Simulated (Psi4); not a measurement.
# TPSS/def2-TZVPPD run of GaH3 (SMILES [GaH3]), part 2 of 2

Psi4 1.11. The steps go on from the part before.

### Step 3. The triplet: energy and forces at UTPSS/def2-TZVPPD

Contents of input.dat:

```
memory 2200 MB

molecule system {
  0 3
  Ga
  H 1 1.568434
  H 1 1.568404 2 119.9994
  H 1 1.568358 3 120.00294 2 179.88964
  units angstrom
  symmetry c1
  no_reorient
  no_com
}

set globals {
  reference uks
  puream true
  e_convergence 1e-09
  d_convergence 1e-08
  scf_type pk
  dft_radial_points 99
  dft_spherical_points 590
  maxiter 100
}

e, wfn = gradient("tpss/def2-TZVPPD", return_wfn=True)
oeprop(wfn, "DIPOLE", "WIBERG_LOWDIN_INDICES", "MAYER_INDICES", title="TPSS")
print_variables()
```

Command:

```sh
$ psi4 -n 1 input.dat output.dat
```

output.dat:

```text
Psi4 1.11 release

gradient() will perform analytic gradient computation.

   => Loading Basis Set <=

    Name: DEF2-TZVPPD
    Role: ORBITAL
    Keyword: BASIS

         ---------------------------------------------------------
                                   SCF
                              UKS Reference
                        1 Threads,   2098 MiB Core
         ---------------------------------------------------------

  ==> Geometry <==

    Molecular point group: c1
    Full point group: C1

    Geometry (in Angstrom), charge = 0, multiplicity = 3:

       Center              X                  Y                   Z               Mass
    ------------   -----------------  -----------------  -----------------  -----------------
         GA           0.000036644757    -0.000000242101    -0.000001749225    68.925573500000
         H            0.000036644757    -0.000000242101     1.568432250775     1.007825032230
         H            0.000036644757     1.358285677366    -0.784189525331     1.007825032230
         H           -0.002579439692    -1.358268877902    -0.784123095232     1.007825032230

  Running in c1 symmetry.

  Rotational constants: A =      4.53335  B =      4.53309  C =      2.26661 [cm^-1]
  Rotational constants: A = 135906.47685  B = 135898.71194  C =  67951.33739 [MHz]
  Nuclear repulsion =   31.962563877615406

  Charge       = 0
  Multiplicity = 3
  Electrons    = 34
  Nalpha       = 18
  Nbeta        = 16

  ==> Algorithm <==

  SCF Algorithm Type is PK.
  DIIS enabled.
  MOM disabled.
  Fractional occupation disabled.
  Guess Type is SAD.
  Energy threshold   = 1.00e-09
  Density threshold  = 1.00e-08
  Integral threshold = 1.00e-12

  ==> Primary Basis <==

  Basis Set: DEF2-TZVPPD
    Blend: DEF2-TZVPPD
    Number of shells: 39
    Number of basis functions: 105
    Number of Cartesian functions: 116
    Spherical Harmonics?: true
    Max angular momentum: 3

  ==> DFT Potential <==

   => LibXC <=

    Version 7.1.2

   => Composite Functional: TPSS <=

    TPSS Meta-GGA XC Functional

    Deriv               =              1
    GGA                 =           TRUE
    Meta                =           TRUE

    Exchange Hybrid     =          FALSE
    MP2 Hybrid          =          FALSE

   => Exchange Functionals <=

    1.0000   XC_MGGA_X_TPSS

   => Correlation Functionals <=

    1.0000   XC_MGGA_C_TPSS

   => LibXC Density Thresholds  <==

    XC_MGGA_C_TPSS:  1.00E-15
    XC_MGGA_X_TPSS:  1.00E-15

   => Molecular Quadrature <=

    Radial Scheme          =       TREUTLER
    Pruning Scheme         =           NONE
    Nuclear Scheme         =       TREUTLER

    Blocking Scheme        =         OCTREE
    BS radius alpha        =              1
    Pruning alpha          =              1
    Radial Points          =             99
    Spherical Points       =            590
    Total Points           =         226003
    Total Blocks           =           1659
    Max Points             =            256
    Max Functions          =            105
    Weights Tolerance      =       1.00E-15

  ==> Integral Setup <==

  Using in-core PK algorithm.
   Calculation information:
      Number of atoms:                   4
      Number of AO shells:              39
      Number of primitives:             67
      Number of atomic orbitals:       116
      Number of basis functions:       105

      Integral cutoff                 1.00e-12
      Number of threads:                 1

  Performing in-core PK
  Using 30974790 doubles for integral storage.
  We computed 304328 shell quartets total.
  Whereas there are 304590 unique shell quartets.

  ==> DiskJK: Disk-Based J/K Matrices <==

    J tasked:                  Yes
    K tasked:                   No
    wK tasked:                  No
    Memory [MiB]:              927
    Schwarz Cutoff:          1E-12

  Cached 33.3% of DFT collocation blocks in 0.493 [GiB].

  Minimum eigenvalue in the overlap matrix is 3.8556155539E-04.
  Reciprocal condition number of the overlap matrix is 6.4215313130E-05.
    Using symmetric orthogonalization.

  ==> Pre-Iterations <==

  SCF Guess: Superposition of Atomic Densities via on-the-fly atomic UHF (no occupation information).

   -------------------------
    Irrep   Nso     Nmo
   -------------------------
     A        105     105
   -------------------------
    Total     105     105
   -------------------------

  ==> Iterations <==

                        Total Energy        Delta E     RMS |[F,P]|

   @UKS iter SAD: -1923.52274575606111   -1.92352e+03   0.00000e+00
   @UKS iter   1: -1924.04467913793860   -5.21933e-01   3.34774e-02 ADIIS/DIIS
   @UKS iter   2: -1868.86105046785542    5.51836e+01   9.45338e-02 ADIIS/DIIS
   @UKS iter   3: -1924.14803975791574   -5.52870e+01   3.77286e-02 ADIIS/DIIS
   @UKS iter   4: -1926.40589411720316   -2.25785e+00   3.91002e-03 ADIIS/DIIS
   @UKS iter   5: -1926.33527828910792    7.06158e-02   2.90781e-03 ADIIS/DIIS
   @UKS iter   6: -1926.43242417969100   -9.71459e-02   1.06355e-03 ADIIS/DIIS
   @UKS iter   7: -1926.41183016418813    2.05940e-02   1.64319e-03 ADIIS/DIIS
   @UKS iter   8: -1926.43595260413190   -2.41224e-02   8.60369e-04 ADIIS/DIIS
   @UKS iter   9: -1926.42211500072131    1.38376e-02   1.38082e-03 ADIIS/DIIS
   @UKS iter  10: -1926.42826443244940   -6.14943e-03   1.20195e-03 ADIIS/DIIS
   @UKS iter  11: -1926.42914170159270   -8.77269e-04   1.13728e-03 ADIIS/DIIS
   @UKS iter  12: -1926.43649676696623   -7.35507e-03   8.96162e-04 ADIIS/DIIS
   @UKS iter  13: -1926.44239394200099   -5.89718e-03   5.76951e-04 ADIIS/DIIS
   @UKS iter  14: -1926.44297744140817   -5.83499e-04   5.07428e-04 ADIIS/DIIS
   @UKS iter  15: -1926.44553662263070   -2.55918e-03   2.84434e-04 ADIIS/DIIS
   @UKS iter  16: -1926.44370709888653    1.82952e-03   4.52615e-04 ADIIS/DIIS
   @UKS iter  17: -1926.44555441631655   -1.84732e-03   2.72186e-04 ADIIS/DIIS
   @UKS iter  18: -1926.44625325233505   -6.98836e-04   1.51764e-04 ADIIS/DIIS
   @UKS iter  19: -1926.44647341194195   -2.20160e-04   8.49052e-05 DIIS
   @UKS iter  20: -1926.44654874997423   -7.53380e-05   4.35783e-05 DIIS
   @UKS iter  21: -1926.44657504991255   -2.62999e-05   6.80693e-06 DIIS
   @UKS iter  22: -1926.44657555622030   -5.06308e-07   3.15243e-06 DIIS
   @UKS iter  23: -1926.44657569192100   -1.35701e-07   5.55406e-07 DIIS
   @UKS iter  24: -1926.44657569624587   -4.32487e-09   1.97568e-08 DIIS
   @UKS iter  25: -1926.44657569624974   -3.86535e-12   7.85869e-09 DIIS
  Energy and wave function converged.
[... 8 lines left out ...]
   @Spin Contamination Metric:   4.873794676E-03
   @S^2 Expected:                2.000000000E+00
   @S^2 Observed:                2.004873795E+00
   @S   Expected:                1.000000000E+00
   @S   Observed:                1.000000000E+00
[... 38 lines left out ...]
    Final Occupation by Irrep:
[... 6 lines left out ...]
  @UKS Final Energy: -1926.44657569624974
[... 3 lines left out ...]
    Nuclear Repulsion Energy =             31.9625638776154055
    One-Electron Energy =               -2747.8419197676248587
    Two-Electron Energy =                 865.4522411016498609
    DFT Exchange-Correlation Energy =     -76.0194609078902346
    Empirical Dispersion Energy =           0.0000000000000000
    VV10 Nonlocal Energy =                  0.0000000000000000
    Total Energy =                      -1926.4465756962497380
[... 23 lines left out ...]
 Dipole X            :          0.0007192           -0.0025892           -0.0018700
 Dipole Y            :         -0.3754551            0.0000171           -0.3754380
 Dipole Z            :         -0.2164783            0.0001236           -0.2163547
[... 59 lines left out ...]
    Exchange Hybrid     =          FALSE
    MP2 Hybrid          =          FALSE

   => Exchange Functionals <=

    1.0000   XC_MGGA_X_TPSS

   => Correlation Functionals <=

    1.0000   XC_MGGA_C_TPSS

   => LibXC Density Thresholds  <==

    XC_MGGA_C_TPSS:  1.00E-15
    XC_MGGA_X_TPSS:  1.00E-15

   => Molecular Quadrature <=

    Radial Scheme          =       TREUTLER
    Pruning Scheme         =           NONE
    Nuclear Scheme         =       TREUTLER

    Blocking Scheme        =         OCTREE
    BS radius alpha        =              1
    Pruning alpha          =              1
    Radial Points          =             99
    Spherical Points       =            590
    Total Points           =         226003
    Total Blocks           =           1659
    Max Points             =            256
    Max Functions          =            105
    Weights Tolerance      =       1.00E-15

  -Total Gradient:
     Atom            X                  Y                   Z
    ------   -----------------  -----------------  -----------------
       1       -0.000201926935    -0.041680491894    -0.024026684306
       2        0.000055106736     0.017074713204    -0.003391851695
       3        0.000055100807     0.005604778882     0.016465148734
       4        0.000091687508     0.018999114310     0.010952583757

	total time  =          6 seconds =       0.10 minutes

Properties will be evaluated at   0.000000,   0.000000,   0.000000 [a0]

Properties computed using the TPSS density matrix

 Multipole Moments:

 ------------------------------------------------------------------------------------
     Multipole            Electronic (a.u.)      Nuclear  (a.u.)        Total (a.u.)
 ------------------------------------------------------------------------------------

 L = 1.  Multiply by 2.5417464519 to convert [e a0] to [Debye]
 Dipole X            :          0.0007192           -0.0025892           -0.0018700
 Dipole Y            :         -0.3754551            0.0000171           -0.3754380
 Dipole Z            :         -0.2164783            0.0001236           -0.2163547
 Magnitude           :                                                    0.4333204

 ------------------------------------------------------------------------------------

  Mayer Bond Indices:

  Total Bond Index:
  Irrep: 1 Size: 4 x 4

                 1                   2                   3                   4

    1     0.00000000000000     0.86320834999627     0.86339808693781     0.66408534072316
    2     0.86320834999627     0.00000000000000     0.09747053521744     0.05126961915559
    3     0.86339808693781     0.09747053521744     0.00000000000000     0.05114552809149
    4     0.66408534072316     0.05126961915559     0.05114552809149     0.00000000000000

  Alpha Contribution:
  Irrep: 1 Size: 4 x 4

                 1                   2                   3                   4

    1     0.00000000000000     0.48374118662682     0.48374747606184     0.48307754780626
    2     0.48374118662682     0.00000000000000     0.01904148581116     0.01735643993348
    3     0.48374747606184     0.01904148581116     0.00000000000000     0.01735985482430
    4     0.48307754780626     0.01735643993348     0.01735985482430     0.00000000000000

  Beta Contribution:
  Irrep: 1 Size: 4 x 4

                 1                   2                   3                   4

    1     0.00000000000000     0.37946716336945     0.37965061087597     0.18100779291689
    2     0.37946716336945     0.00000000000000     0.07842904940628     0.03391317922211
    3     0.37965061087597     0.07842904940628     0.00000000000000     0.03378567326720
    4     0.18100779291689     0.03391317922211     0.03378567326720     0.00000000000000

  Atomic Valences:

 #  #
 Irrep: 1
      1:    2.390691777657241
      2:    1.011948504369298
      3:    1.012014150246747
      4:    0.766500487970240

  Wiberg Bond Indices using Orthogonal Lowdin Orbitals:

  Total Bond Index:
  Irrep: 1 Size: 4 x 4

                 1                   2                   3                   4

    1     0.00000000000000     1.04266745135173     1.04278660541375     0.93639283687314
    2     1.04266745135173     0.00000000000000     0.18778467688106     0.19811533759725
    3     1.04278660541375     0.18778467688106     0.00000000000000     0.19800601510207
    4     0.93639283687314     0.19811533759725     0.19800601510207     0.00000000000000

  Alpha Contribution:
  Irrep: 1 Size: 4 x 4

                 1                   2                   3                   4

    1     0.00000000000000     0.63112702754119     0.63107622784192     0.69406553384282
    2     0.63112702754119     0.00000000000000     0.09856706836475     0.09990330308713
    3     0.63107622784192     0.09856706836475     0.00000000000000     0.09990502240060
    4     0.69406553384282     0.09990330308713     0.09990502240060     0.00000000000000

  Beta Contribution:
  Irrep: 1 Size: 4 x 4

                 1                   2                   3                   4

    1     0.00000000000000     0.41154042381054     0.41171037757183     0.24232730303033
    2     0.41154042381054     0.00000000000000     0.08921760851631     0.09821203451012
    3     0.41171037757183     0.08921760851631     0.00000000000000     0.09810099270147
    4     0.24232730303033     0.09821203451012     0.09810099270147     0.00000000000000

  Atomic Valences:

 #  #
 Irrep: 1
      1:    3.021846893638627
      2:    1.428567465830039
      3:    1.428577297396886
      4:    1.332514189572459

  Variable Map:
  ----------------------------------------------------------------------------
  "CURRENT ENERGY"              =>   -1926.446575696250
  "CURRENT REFERENCE ENERGY"    =>   -1926.446575696250
  "DD SOLVATION ENERGY"         =>       0.000000000000
  "DFT FUNCTIONAL TOTAL ENERGY" =>   -1926.446575696250
  "DFT TOTAL ENERGY"            =>   -1926.446575696250
  "DFT VV10 ENERGY"             =>       0.000000000000
  "DFT XC ENERGY"               =>     -76.019460907890
  "GRID ELECTRONS ALPHA"        =>      17.999999909886
  "GRID ELECTRONS BETA"         =>      15.999999953672
  "GRID ELECTRONS TOTAL"        =>      33.999999863558
  "NUCLEAR REPULSION ENERGY"    =>      31.962563877615
  "ONE-ELECTRON ENERGY"         =>   -2747.841919767625
  "PCM POLARIZATION ENERGY"     =>       0.000000000000
  "PE ENERGY"                   =>       0.000000000000
  "SCF ITERATION ENERGY"        =>   -1926.446575696250
  "SCF ITERATIONS"              =>      25.000000000000
  "SCF TOTAL ENERGY"            =>   -1926.446575696250
  "TWO-ELECTRON ENERGY"         =>     865.452241101650
  "XC GRID RADIAL POINTS"       =>      99.000000000000
  "XC GRID SPHERICAL POINTS"    =>     590.000000000000
  "XC GRID TOTAL POINTS"        =>  226003.000000000000

  Array Variable Map:
  ----------------------------------------------------------------------------
  "CURRENT DIPOLE"              =>      -0.001870044841 ... -0.216354669671 1 by 3
  "CURRENT GRADIENT"            =>      -0.000201926935 ... 0.010952583757 4 by 3
  "DFT TOTAL GRADIENT"          =>      -0.000201926935 ... 0.010952583757 4 by 3
  "SCF DIPOLE"                  =>      -0.001870044841 ... -0.216354669671 1 by 3
  "SCF TOTAL ENERGIES"          =>   -1923.522745756061 ... -1926.446575696250 1 by 26
  "SCF TOTAL GRADIENT"          =>      -0.000201926935 ... 0.010952583757 4 by 3
  "TPSS DIPOLE"                 =>      -0.001870044841 ... -0.216354669671 1 by 3

    Psi4 run time: 0:00:58.51
```

Run time: 59 s. Hardware: 1 thread of Intel Xeon 6975P-C (Granite Rapids), shared host; peak memory 0.99 GiB.

### Step 4. Results

What follows sums up all 2 parts.

At TPSS/def2-TZVPPD:

| quantity | value |
| --- | --- |
| singlet: total energy | -1926.61900 Eh |
| singlet: dipole moment | 0.00 D |
| singlet: HOMO energy | -7.56 eV |
| singlet: LUMO energy | -2.45 eV |
| singlet: HOMO–LUMO gap | 5.11 eV |
| triplet: total energy | -1926.44658 Eh |
| triplet: dipole moment | 1.10 D |
| triplet: HOMO energy (highest over α and β) | -3.45 eV |
| triplet: ⟨S²⟩ | 2.005 |
| triplet: largest force on an atom | 2.474 eV/Å |
| vertical energy of the triplet above the singlet | 4.692 eV |

At this shape the triplet lies 4.69 eV (108 kcal/mol) above the singlet.
